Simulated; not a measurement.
# CH₇AlBNO: geometry optimisation

The task: find the minimum of CH₇AlBNO nearest to the start.

Program: an electronic-structure code. Level of theory: RKS r2SCAN0-D4/def2-SVPD. These are calculated values, not measurements.

## (1) Where the work starts

SMILES `BN[CH](O)[AlH2]`, 12 atoms, charge 0, spin multiplicity 1.

Atoms are counted from 1 here; the program's logs count them from 0.

Bond lengths: B1–N2 1.410 Å, B1–H6 1.212 Å, B1–H7 1.211 Å, N2–C3 1.419 Å, N2–H8 1.025 Å, C3–O4 1.591 Å, C3–Al5 1.985 Å, C3–H9 1.102 Å, O4–Al5 1.992 Å, O4–H10 0.978 Å, Al5–H11 1.591 Å, Al5–H12 1.603 Å. Angles: N2–B1–H6 118.3°, N2–B1–H7 118.6°, H6–B1–H7 123.1°, B1–N2–C3 126.4°, B1–N2–H8 118.7°, C3–N2–H8 114.6°, N2–C3–O4 110.4°, N2–C3–Al5 122.4°, N2–C3–H9 110.5°, O4–C3–Al5 66.6°, O4–C3–H9 103.7°, Al5–C3–H9 126.4°, C3–O4–Al5 66.2°, C3–O4–H10 108.4°, Al5–O4–H10 123.5°, C3–Al5–O4 47.2°, C3–Al5–H11 123.0°, C3–Al5–H12 111.7° and more.

As a file:

```xyz
12

B    -2.2070    0.2304    0.1314
N    -0.8340    0.4828   -0.0673
C     0.1640   -0.4787   -0.3724
O     1.0330   -0.8062    0.9191
Al    2.0796    0.0029   -0.5700
H    -2.5896   -0.9192    0.1086
H    -2.9487    1.1706    0.3113
H    -0.5106    1.4548   -0.0877
H    -0.2970   -1.4464   -0.6297
H     0.6760   -0.2914    1.6696
H     3.1730   -1.0063   -1.1345
H     2.3380    1.5515   -0.2445
```

## (2) Relaxation

The input, input.yaml:

```yaml
crystal:
  periodic: [false, false, false]
  atoms:
    - { symbol: B, position_ang: [-2.206966, 0.230351, 0.131396] }
    - { symbol: "N", position_ang: [-0.833955, 0.48276, -0.067335] }
    - { symbol: C, position_ang: [0.163961, -0.478654, -0.372399] }
    - { symbol: O, position_ang: [1.032983, -0.806184, 0.919107] }
    - { symbol: Al, position_ang: [2.07965, 0.002933, -0.569968] }
    - { symbol: H, position_ang: [-2.589641, -0.919205, 0.108608] }
    - { symbol: H, position_ang: [-2.948656, 1.170555, 0.311283] }
    - { symbol: H, position_ang: [-0.51057, 1.454789, -0.087669] }
    - { symbol: H, position_ang: [-0.296994, -1.446388, -0.629731] }
    - { symbol: H, position_ang: [0.676029, -0.291376, 1.669606] }
    - { symbol: H, position_ang: [3.173046, -1.006251, -1.134512] }
    - { symbol: H, position_ang: [2.338013, 1.55147, -0.244485] }
basis:
  gaussian: { orbitals: def2-SVPD }
hamiltonian:
  xc: { name: r2SCAN0 }
  dispersion: d4
output:
  forces: true
relax:
  f_tol: 0.003
  max_steps: 120
```

Started as:

```console
dft run input.yaml --threads 1 --pin off --max-ram 2560MiB --backend cpu --events-out ev --progress --plain --runs-dir out
```

Standard output:

```text
Warning: RAYON_NUM_THREADS=1 ignored (pool sized by the plan → 1); use --threads N
The last accepted step is kept in <dir> (removed where the run ends without a failure and the disk answers)
Engine: dft, aarch64-unknown-linux-gnu
Functional definition: r2SCAN0
  parameter a = 0.25
  parameter k0 = 0.174
  parameter k1 = 0.065
  parameter a1 = 4.9479
  exchange = (1 - a)*r2scan_x(k0 = k0, k1 = k1, a1 = a1) + a*exact_x
  correlation = r2scan_c
1381 factors; their error is unknown
mean field evaluation 1: about -11946.1894 eV, gradient 4.9e1 eV
mean field evaluation 2: about -11941.7223 eV, gradient 6.8e1 eV
mean field evaluation 4: about -11951.0957 eV, gradient 3.0e0 eV
mean field evaluation 8: about -11951.1178 eV, gradient 3.0e-2 eV
mean field evaluation 16: about -11951.1596 eV, gradient 2.8e-5 eV
mean field -11951.15956598 eV, -439.1970132629 hartree, gradient 2.8e-5 eV, S^2 0.000000; 0 other end points of the search recorded, 0 dependent functions left out
the calculation of the forces begins
reference -11951.15958029 eV, -439.1970137888 hartree; 23, 23 occupied and 140, 140 virtual orbitals, 1381 factors
relax step   1: F+E_penalty+E_count = -11951.22582250 eV  Δ(F+E_penalty+E_count) = +0.000e0 eV  max|allowed force component| = 7.283e-1 eV/Å  Δτ_max = 0.0000 Å  (27 SCF iters, accepted)
these checks for a lower state are left out or cut short: starts, cluster_reference, orbital_swaps, neighbouring_geometries, increment
1381 factors; their error is unknown
mean field -11951.19644888 eV, -439.1983686843 hartree, gradient 1.2e-5 eV, S^2 0.000000; 0 other end points of the search recorded, 0 dependent functions left out
the calculation of the forces begins
reference -11951.19646306 eV, -439.1983692056 hartree; 23, 23 occupied and 140, 140 virtual orbitals, 1381 factors
relax step   2: F+E_penalty+E_count = -11951.26285679 eV  Δ(F+E_penalty+E_count) = -3.703e-2 eV  max|allowed force component| = 3.070e-1 eV/Å  Δτ_max = 0.0236 Å  (32 SCF iters, accepted)
these checks for a lower state are left out or cut short: starts, cluster_reference, orbital_swaps, neighbouring_geometries, increment
1381 factors; their error is unknown
mean field -11951.20460404 eV, -439.1986683809 hartree, gradient 1.2e-5 eV, S^2 0.000000; 0 other end points of the search recorded, 0 dependent functions left out
the calculation of the forces begins
reference -11951.20461820 eV, -439.1986689015 hartree; 23, 23 occupied and 140, 140 virtual orbitals, 1381 factors
relax step   3: F+E_penalty+E_count = -11951.27107567 eV  Δ(F+E_penalty+E_count) = -8.219e-3 eV  max|allowed force component| = 1.902e-1 eV/Å  Δτ_max = 0.0158 Å  (32 SCF iters, accepted)
these checks for a lower state are left out or cut short: starts, cluster_reference, orbital_swaps, neighbouring_geometries, increment
1381 factors; their error is unknown
mean field evaluation 32: about -11951.1560 eV, gradient 1.5e0 eV
mean field -11951.20582275 eV, -439.1987131680 hartree, gradient 1.2e-5 eV, S^2 0.000000; 0 other end points of the search recorded, 0 dependent functions left out
the calculation of the forces begins
reference -11951.20583691 eV, -439.1987136883 hartree; 23, 23 occupied and 140, 140 virtual orbitals, 1381 factors
relax step   4: F+E_penalty+E_count = -11951.27230170 eV  Δ(F+E_penalty+E_count) = -1.226e-3 eV  max|allowed force component| = 1.107e-1 eV/Å  Δτ_max = 0.0183 Å  (31 SCF iters, accepted)
these checks for a lower state are left out or cut short: starts, cluster_reference, orbital_swaps, neighbouring_geometries, increment
1381 factors; their error is unknown
mean field -11951.20686258 eV, -439.1987513807 hartree, gradient 1.2e-5 eV, S^2 0.000000; 0 other end points of the search recorded, 0 dependent functions left out
the calculation of the forces begins
reference -11951.20687674 eV, -439.1987519012 hartree; 23, 23 occupied and 140, 140 virtual orbitals, 1381 factors
relax step   5: F+E_penalty+E_count = -11951.27332075 eV  Δ(F+E_penalty+E_count) = -1.019e-3 eV  max|allowed force component| = 4.439e-2 eV/Å  Δτ_max = 0.0068 Å  (33 SCF iters, accepted)
these checks for a lower state are left out or cut short: starts, cluster_reference, orbital_swaps, neighbouring_geometries, increment
1381 factors; their error is unknown
mean field -11951.20738572 eV, -439.1987706061 hartree, gradient 1.2e-5 eV, S^2 0.000000; 0 other end points of the search recorded, 0 dependent functions left out
the calculation of the forces begins
reference -11951.20739989 eV, -439.1987711265 hartree; 23, 23 occupied and 140, 140 virtual orbitals, 1381 factors
relax step   6: F+E_penalty+E_count = -11951.27383057 eV  Δ(F+E_penalty+E_count) = -5.098e-4 eV  max|allowed force component| = 3.800e-2 eV/Å  Δτ_max = 0.0097 Å  (33 SCF iters, accepted)
these checks for a lower state are left out or cut short: starts, cluster_reference, orbital_swaps, neighbouring_geometries, increment
1381 factors; their error is unknown
mean field -11951.20790682 eV, -439.1987897558 hartree, gradient 1.2e-5 eV, S^2 0.000000; 0 other end points of the search recorded, 0 dependent functions left out
the calculation of the forces begins
reference -11951.20792098 eV, -439.1987902763 hartree; 23, 23 occupied and 140, 140 virtual orbitals, 1381 factors
relax step   7: F+E_penalty+E_count = -11951.27434412 eV  Δ(F+E_penalty+E_count) = -5.135e-4 eV  max|allowed force component| = 2.704e-2 eV/Å  Δτ_max = 0.0203 Å  (31 SCF iters, accepted)
these checks for a lower state are left out or cut short: starts, cluster_reference, orbital_swaps, neighbouring_geometries, increment
1381 factors; their error is unknown
mean field evaluation 64: about -11951.2081 eV, gradient 1.5e-3 eV
mean field -11951.20806569 eV, -439.1987955944 hartree, gradient 1.2e-5 eV, S^2 0.000000; 0 other end points of the search recorded, 0 dependent functions left out
the calculation of the forces begins
reference -11951.20807986 eV, -439.1987961150 hartree; 23, 23 occupied and 140, 140 virtual orbitals, 1381 factors
relax step   8: F+E_penalty+E_count = -11951.27451188 eV  Δ(F+E_penalty+E_count) = -1.678e-4 eV  max|allowed force component| = 2.062e-2 eV/Å  Δτ_max = 0.0123 Å  (32 SCF iters, accepted)
these checks for a lower state are left out or cut short: starts, cluster_reference, orbital_swaps, neighbouring_geometries, increment
1381 factors; their error is unknown
mean field -11951.20785845 eV, -439.1987879783 hartree, gradient 1.2e-5 eV, S^2 0.000000; 0 other end points of the search recorded, 0 dependent functions left out
the calculation of the forces begins
reference -11951.20787261 eV, -439.1987884988 hartree; 23, 23 occupied and 140, 140 virtual orbitals, 1381 factors
relax step   9: F+E_penalty+E_count = -11951.27432385 eV  Δ(F+E_penalty+E_count) = +1.880e-4 eV  max|allowed force component| = 2.644e-2 eV/Å  Δτ_max = 0.0140 Å  (33 SCF iters, rejected (line search))
these checks for a lower state are left out or cut short: starts, cluster_reference, orbital_swaps, neighbouring_geometries, increment
1381 factors; their error is unknown
mean field -11951.20811318 eV, -439.1987973397 hartree, gradient 1.2e-5 eV, S^2 0.000000; 0 other end points of the search recorded, 0 dependent functions left out
the calculation of the forces begins
reference -11951.20812735 eV, -439.1987978602 hartree; 23, 23 occupied and 140, 140 virtual orbitals, 1381 factors
relax step  10: F+E_penalty+E_count = -11951.27456787 eV  Δ(F+E_penalty+E_count) = -5.599e-5 eV  max|allowed force component| = 7.244e-3 eV/Å  Δτ_max = 0.0070 Å  (34 SCF iters, accepted)
these checks for a lower state are left out or cut short: starts, cluster_reference, orbital_swaps, neighbouring_geometries, increment
1381 factors; their error is unknown
mean field -11951.20812102 eV, -439.1987976275 hartree, gradient 1.2e-5 eV, S^2 0.000000; 0 other end points of the search recorded, 0 dependent functions left out
the calculation of the forces begins
reference -11951.20813518 eV, -439.1987981482 hartree; 23, 23 occupied and 140, 140 virtual orbitals, 1381 factors
relax step  11: F+E_penalty+E_count = -11951.27458394 eV  Δ(F+E_penalty+E_count) = -1.606e-5 eV  max|allowed force component| = 7.907e-3 eV/Å  Δτ_max = 0.0053 Å  (34 SCF iters, accepted)
these checks for a lower state are left out or cut short: starts, cluster_reference, orbital_swaps, neighbouring_geometries, increment
1381 factors; their error is unknown
mean field -11951.20812907 eV, -439.1987979236 hartree, gradient 2.4e-5 eV, S^2 0.000000; 0 other end points of the search recorded, 0 dependent functions left out
the calculation of the forces begins
reference -11951.20814324 eV, -439.1987984442 hartree; 23, 23 occupied and 140, 140 virtual orbitals, 1381 factors
relax step  12: F+E_penalty+E_count = -11951.27459187 eV  Δ(F+E_penalty+E_count) = -7.939e-6 eV  max|allowed force component| = 4.330e-3 eV/Å  Δτ_max = 0.0023 Å  (23 SCF iters, accepted)
these checks for a lower state are left out or cut short: starts, cluster_reference, orbital_swaps, neighbouring_geometries, increment
1381 factors; their error is unknown
mean field evaluation 96: about -11951.2081 eV, gradient 4.2e-5 eV
mean field -11951.20813552 eV, -439.1987981607 hartree, gradient 2.3e-5 eV, S^2 0.000000; 0 other end points of the search recorded, 0 dependent functions left out
the calculation of the forces begins
reference -11951.20814969 eV, -439.1987986814 hartree; 23, 23 occupied and 140, 140 virtual orbitals, 1381 factors
relax step  13: F+E_penalty+E_count = -11951.27459449 eV  Δ(F+E_penalty+E_count) = -2.618e-6 eV  max|allowed force component| = 2.885e-3 eV/Å  Δτ_max = 0.0021 Å  (23 SCF iters, accepted)
1381 factors; their error is unknown
mean field -11951.20813552 eV, -439.1987981607 hartree, gradient 2.3e-5 eV, S^2 0.000000; 1 other end points of the search recorded, 0 dependent functions left out
the calculation of the forces begins
reference -11951.20814969 eV, -439.1987986814 hartree; 23, 23 occupied and 140, 140 virtual orbitals, 1381 factors
Total energy: -11951.27460866 eV, -439.2012410034 hartree
Atom 0 at    -2.182039     0.228749     0.142609 Å, force     0.000522    -0.000113    -0.000284 eV/Å
Atom 1 at    -0.826773     0.488705    -0.077865 Å, force     0.000390     0.000171    -0.000139 eV/Å
Atom 2 at     0.166145    -0.469465    -0.377119 Å, force    -0.000383    -0.002885     0.001399 eV/Å
Atom 3 at     1.012681    -0.771978     0.884049 Å, force     0.001389     0.001253     0.000668 eV/Å
Atom 4 at     2.067035     0.001725    -0.553184 Å, force    -0.000650     0.001653    -0.002258 eV/Å
Atom 5 at    -2.554675    -0.912597     0.140281 Å, force    -0.000052    -0.000005    -0.000405 eV/Å
Atom 6 at    -2.926051     1.152566     0.323438 Å, force    -0.000040     0.000042     0.000248 eV/Å
Atom 7 at    -0.515946     1.449551    -0.117677 Å, force    -0.000131     0.000184     0.000088 eV/Å
Atom 8 at    -0.291861    -1.424527    -0.633314 Å, force    -0.000820     0.000633    -0.001622 eV/Å
Atom 9 at     0.640329    -0.336252     1.655450 Å, force    -0.000009     0.000135     0.000685 eV/Å
Atom 10 at     3.154901    -0.998993    -1.100841 Å, force    -0.000324    -0.000762     0.000812 eV/Å
Atom 11 at     2.333154     1.537317    -0.251926 Å, force     0.000108    -0.000306     0.000808 eV/Å
Dipole moment:    -0.147068     0.130964     0.209417 e Å
```

Run time: 6.4 min. Hardware: 1 thread of Arm Neoverse N1, shared host; peak memory 0.41 GiB.

Relaxation path:

```csv
step,energy from step 1 (eV),largest force component (eV/Å)
1,0.0000,0.7283
2,-0.0370,0.3070
3,-0.0453,0.1902
4,-0.0465,0.1107
5,-0.0475,0.0444
6,-0.0480,0.0380
7,-0.0485,0.0270
8,-0.0487,0.0206
9,-0.0485,0.0264
10,-0.0487,0.0072
11,-0.0488,0.0079
12,-0.0488,0.0043
13,-0.0488,0.0029
```

Bonds that changed most:

```
   bond  before (Å)  after (Å)  change (Å)
 O4–Al5       1.992      1.943      -0.049
  C3–O4       1.591      1.549      -0.042
 C3–Al5       1.985      1.966      -0.019
 O4–H10       0.978      0.961      -0.017
Al5–H12       1.603      1.587      -0.016
Al5–H11       1.591      1.576      -0.015
  N2–H8       1.025      1.011      -0.014
  B1–N2       1.410      1.397      -0.013
```

## (3) Results

```
             quantity      value
        energy gained  0.0488 eV
root mean square move    0.035 Å
        dipole moment     1.38 D
```

**Reading.** Bond lengths: B1–N2 1.397 Å, B1–H6 1.201 Å, B1–H7 1.200 Å, N2–C3 1.412 Å, N2–H8 1.011 Å, C3–O4 1.549 Å, C3–Al5 1.966 Å, C3–H9 1.090 Å, O4–Al5 1.943 Å, O4–H10 0.961 Å, Al5–H11 1.576 Å, Al5–H12 1.587 Å. Angles: N2–B1–H6 118.5°, N2–B1–H7 118.8°, H6–B1–H7 122.7°, B1–N2–C3 126.1°, B1–N2–H8 118.8°, C3–N2–H8 114.9°, N2–C3–O4 110.1°, N2–C3–Al5 122.4°, N2–C3–H9 110.4°, O4–C3–Al5 65.9°, O4–C3–H9 104.5°, Al5–C3–H9 126.5°, C3–O4–Al5 67.5°, C3–O4–H10 110.7°, Al5–O4–H10 128.6°, C3–Al5–O4 46.7°, C3–Al5–H11 123.1°, C3–Al5–H12 112.1° and more. No frequencies were computed here.
